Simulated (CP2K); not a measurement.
# SiBrCl (SMILES Cl[Si]Br): IPEA1-xTB

Aim: the vertical ionisation energy of SiBrCl at IPEA1-xTB, from 2 runs. 

The calculation is run with CP2K 2026.2.

3 further runs of the same task are left out: 1 that didn't finish, 2 set aside as unsound or not needed.

## (1) The molecule

SiBrCl: 3 atoms, total charge 0, spin state singlet. SMILES: `Cl[Si]Br`. The shape is that of a GFN2-xTB optimisation.

Bond lengths: Cl1–Si2 2.046 Å, Si2–Br3 2.252 Å. Angles: Cl1–Si2–Br3 101.7°.

## (2) Energy and forces at IPEA1-xTB

calc.inp

```
&GLOBAL
    PROJECT calc
    RUN_TYPE ENERGY_FORCE
    PRINT_LEVEL MEDIUM
&END
&FORCE_EVAL
    METHOD QS
    &DFT
        &QS
            METHOD XTB
            EPS_DEFAULT 1.0E-10
            &XTB
                GFN_TYPE TBLITE
                &TBLITE
                    METHOD IPEA1
                &END
                CHECK_ATOMIC_CHARGES F
            &END
        &END
        # isolated system
        &POISSON
            PERIODIC NONE
            POISSON_SOLVER ANALYTIC
        &END
        &SCF
            SCF_GUESS ATOMIC
            EPS_SCF 1.0E-06
            MAX_SCF 150
            ADDED_MOS 4
            &DIAGONALIZATION
                ALGORITHM STANDARD
            &END
            &MIXING
                METHOD DIRECT_P_MIXING
                ALPHA 0.4
            &END
            &SMEAR ON
                METHOD FERMI_DIRAC
                ELECTRONIC_TEMPERATURE [K] 300
            &END
        &END
        &PRINT
            &MOMENTS
                PERIODIC F
                REFERENCE COM
                MAX_MOMENT 1
            &END
            &MO ON
                ENERGIES T
                OCCUPATION_NUMBERS T
                NDIGITS 6
                &EACH
                    QS_SCF 0
                &END
                ADD_LAST NUMERIC
            &END
            &HIRSHFELD OFF
            &END
        &END
    &END
    &SUBSYS
        # vacuum box
        &CELL
            ABC 11.5 13.2 10.9
            PERIODIC NONE
        &END
        &COORD
            Cl     6.483190     8.196970     5.905205
            Si     5.016810     7.097580     4.994795
            Br     5.816840     5.003030     5.207135
        &END
    &END
    # extra output
    &PRINT
        &FORCES ON
        &END
    &END
&END
```

The run is started by

```
OMP_NUM_THREADS=1 cp2k.psmp -i calc.inp > calc.out 2>&1
```

Log:

```text
CP2K| version string:                                       CP2K version 2026.2
[...]
 GLOBAL| Method name                                                        CP2K
[...]
 GLOBAL| Run type                                                   ENERGY_FORCE
[...]
                             - Atoms:                                          3
[...]
                             - Spherical basis functions:                     27
[...]
 Number of electrons:                                                         18
[...]
  *** SCF run converged in    12 steps ***
[...]
  Fermi energy:                                                -0.29556541422313
[...]
 TB_DIPOLE| Moment [Debye]         -1.51840014      -0.05857816      -0.82874331
 TB_DIPOLE| Derivative [a.u.]       0.00000000       0.00000000       0.00000000
[...]
 ENERGY| Total FORCE_EVAL ( QS ) energy [hartree]            -10.208235092910204
 FORCES| Atomic forces [hartree/bohr]
 FORCES|   Atom     x               y               z               |f|
 FORCES|      1 -1.11661927E-02 -5.66010507E-03 -6.64641589E-03   1.41737607E-02
 FORCES|      2  1.64455792E-02 -3.19181699E-03  8.57217753E-03   1.88182623E-02
 FORCES|      3 -5.27938647E-03  8.85192206E-03 -1.92576164E-03   1.04850848E-02
 FORCES| Sum     4.42354486E-17 -2.08166817E-17 -7.28583860E-17
 FORCES| Total atomic force                                       8.77408318E-17
[...]
```

It took 1.1 s on 1 thread of Intel Xeon Platinum 8375C at 2.90GHz (Ice Lake), shared host; peak memory 0.19 GiB.

## (3) The doublet cation

gas.inp

```
&FORCE_EVAL
  METHOD Quickstep
  &DFT
    CHARGE 1
    MULTIPLICITY 2
    LSD T
    &QS
      METHOD XTB
      EPS_DEFAULT 1.0E-10
      &XTB
        GFN_TYPE TBLITE
        &TBLITE
          METHOD IPEA1
        &END TBLITE
        CHECK_ATOMIC_CHARGES F
      &END XTB
    &END QS
    &POISSON
      PERIODIC NONE
      POISSON_SOLVER ANALYTIC
    &END POISSON
    &SCF
      SCF_GUESS ATOMIC
      EPS_SCF 1.0E-06
      MAX_SCF 150
      ADDED_MOS 4
      &DIAGONALIZATION
        ALGORITHM STANDARD
      &END DIAGONALIZATION
      &MIXING
        METHOD DIRECT_P_MIXING
        ALPHA 0.4
      &END MIXING
      &SMEAR ON
        METHOD FERMI_DIRAC
        ELECTRONIC_TEMPERATURE [K] 300
      &END SMEAR
    &END SCF
    &PRINT
      &MOMENTS
        PERIODIC F
        REFERENCE COM
        MAX_MOMENT 1
      &END MOMENTS
      &MO ON
        ENERGIES T
        OCCUPATION_NUMBERS T
        NDIGITS 6
        &EACH
          QS_SCF 0
        &END EACH
        ADD_LAST NUMERIC
      &END MO
      &HIRSHFELD OFF
      &END HIRSHFELD
    &END PRINT
  &END DFT
  &SUBSYS
    &CELL
      ABC 11.5 13.2 10.9
      PERIODIC NONE
    &END CELL
    &COORD
      Cl     6.483190     8.196970     5.905205
      Si     5.016810     7.097580     4.994795
      Br     5.816840     5.003030     5.207135
    &END COORD
  &END SUBSYS
  &PRINT
    &FORCES ON
    &END FORCES
  &END PRINT
&END FORCE_EVAL

&GLOBAL
  PROJECT_NAME gas
  RUN_TYPE ENERGY_FORCE
  PRINT_LEVEL MEDIUM
&END GLOBAL
```

The run is started by

```
OMP_NUM_THREADS=1 cp2k.psmp gas.inp > gas.out
```

Log:

```text
CP2K| version string:                                       CP2K version 2026.2
[...]
 GLOBAL| Method name                                                        CP2K
[...]
 GLOBAL| Run type                                                   ENERGY_FORCE
[...]
                             - Atoms:                                          3
[...]
                             - Spherical basis functions:                     27
[...]
 Number of electrons:                                                          9
[...]
  *** SCF run converged in    21 steps ***
[...]
  Fermi energy:                                                -0.59746183550518
[...]
 TB_DIPOLE| Moment [Debye]         -2.18762077       3.81006371      -0.78298211
 TB_DIPOLE| Derivative [a.u.]       0.00000000       0.00000000       0.00000000
[...]
 ENERGY| Total FORCE_EVAL ( QS ) energy [hartree]             -9.731438218497589
 FORCES| Atomic forces [hartree/bohr]
 FORCES|   Atom     x               y               z               |f|
 FORCES|      1 -3.80695116E-02 -1.30810530E-02 -2.20039247E-02   4.58756402E-02
 FORCES|      2  5.44285321E-02 -1.41007923E-03  2.93366789E-02   6.18473456E-02
 FORCES|      3 -1.63590205E-02  1.44911322E-02 -7.33275422E-03   2.30516757E-02
 FORCES| Sum    -1.45716772E-16  1.73472348E-18  5.81132364E-17
 FORCES| Total atomic force                                       1.56887014E-16
[...]
```

Wall time 1 s (1 thread of Intel Xeon Platinum 8375C at 2.90GHz (Ice Lake), shared host); peak memory 0.19 GiB.

## (4) Summary of results

Level: IPEA1-xTB.

| quantity | value |
| --- | --- |
| singlet SiBrCl: total energy | -10.20824 Eh |
| singlet SiBrCl: dipole moment (from atomic charges alone) | 1.73 D |
| singlet SiBrCl: HOMO energy | -10.01 eV |
| singlet SiBrCl: LUMO energy | -7.15 eV |
| singlet SiBrCl: HOMO–LUMO gap | 2.87 eV |
| singlet SiBrCl: largest force on an atom | 0.968 eV/Å |
| doublet cation: total energy | -9.73144 Eh |
| doublet cation: HOMO energy (highest over α and β) | -16.43 eV |
| doublet cation: LUMO energy (lowest over α and β) | -16.09 eV |
| doublet cation: largest force on an atom | 3.180 eV/Å |
| vertical ionisation energy (to the doublet cation) | 12.974 eV |

In words: Removing an electron at fixed nuclei costs 12.97 eV (1252 kJ/mol). The largest force (singlet SiBrCl) is 0.97 eV/Å: the shape isn't a stationary point for this species at this level. xTB total energies overstate such differences by several eV unless an empirical shift is taken off; none is applied here. The dipole (singlet SiBrCl) comes from point charges on the atoms alone, without atomic dipoles, so it is partial.
